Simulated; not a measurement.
# In2Te3: the cost of one run

Computed with an electronic-structure code (DFT PBE, scalar-relativistic, plane waves, PAW, unless a step's input says otherwise).

### 1 The starting structure

It takes space group P6/mmm (No. 191, hexagonal). The conventional cell has a = 5.519 Å, b = 5.519 Å, c = 5.789 Å, α = 90.00°, β = 90.00°, γ = 120.00°. Around In (site symmetry -6m2) lie 3 In at 3.19 Å and 6 Te at 3.30 Å. Te (site symmetry mmm) has 4 Te at 2.76 Å and 4 In at 3.30 Å as nearest neighbours.

Structure file:

```
In Te
1.0
     5.51906    0.00000    0.00000
    -2.75953    4.77964    0.00000
     0.00000    0.00000    5.78887
In Te
2 3
Direct
  0.33333 0.66667 0.50000
  0.66667 0.33333 0.50000
  0.50000 0.00000 0.00000
  0.00000 0.50000 0.00000
  0.50000 0.50000 0.00000
```

Recipe of the guess: random cell by space group and Wyckoff sites (P6/mmm, No. 191). The dimensions are guesses.

### 2 A first look at the guess

Input file input.yaml:

```yaml
crystal:
  lattice:
    - [5.51905602, 0.0, 0.0]
    - [-2.75952801, 4.77964272, 0.0]
    - [0.0, 0.0, 5.78886566]
  atoms:
    - { symbol: In, position: [0.33333333, 0.66666667, 0.5] }
    - { symbol: In, position: [0.66666667, 0.33333333, 0.5] }
    - { symbol: Te, position: [0.5, 0.0, 0.0] }
    - { symbol: Te, position: [0.0, 0.5, 0.0] }
    - { symbol: Te, position: [0.5, 0.5, 0.0] }
basis:
  ecutwfc: 420
kpoints:
  mp_grid: { grid: [6, 6, 4] }
hamiltonian:
  xc: pbe
scf:
  occupations: { method: gaussian, width: 0.1 }
  lower_state_search: "off"
output:
  forces: true
  stress: true
  eigenvalues: true
```

Launch:

```bash
dft run input.yaml --threads 1 --pin off --max-ram 2560MiB --backend cpu --events-out ev --progress --plain --runs-dir out
```

What time and memory should one allow on 1 thread of Intel Xeon Platinum 8259CL at 2.50GHz (Skylake/Cascade Lake), shared host?

About 8.8 s, with a peak of 0.48 GiB.
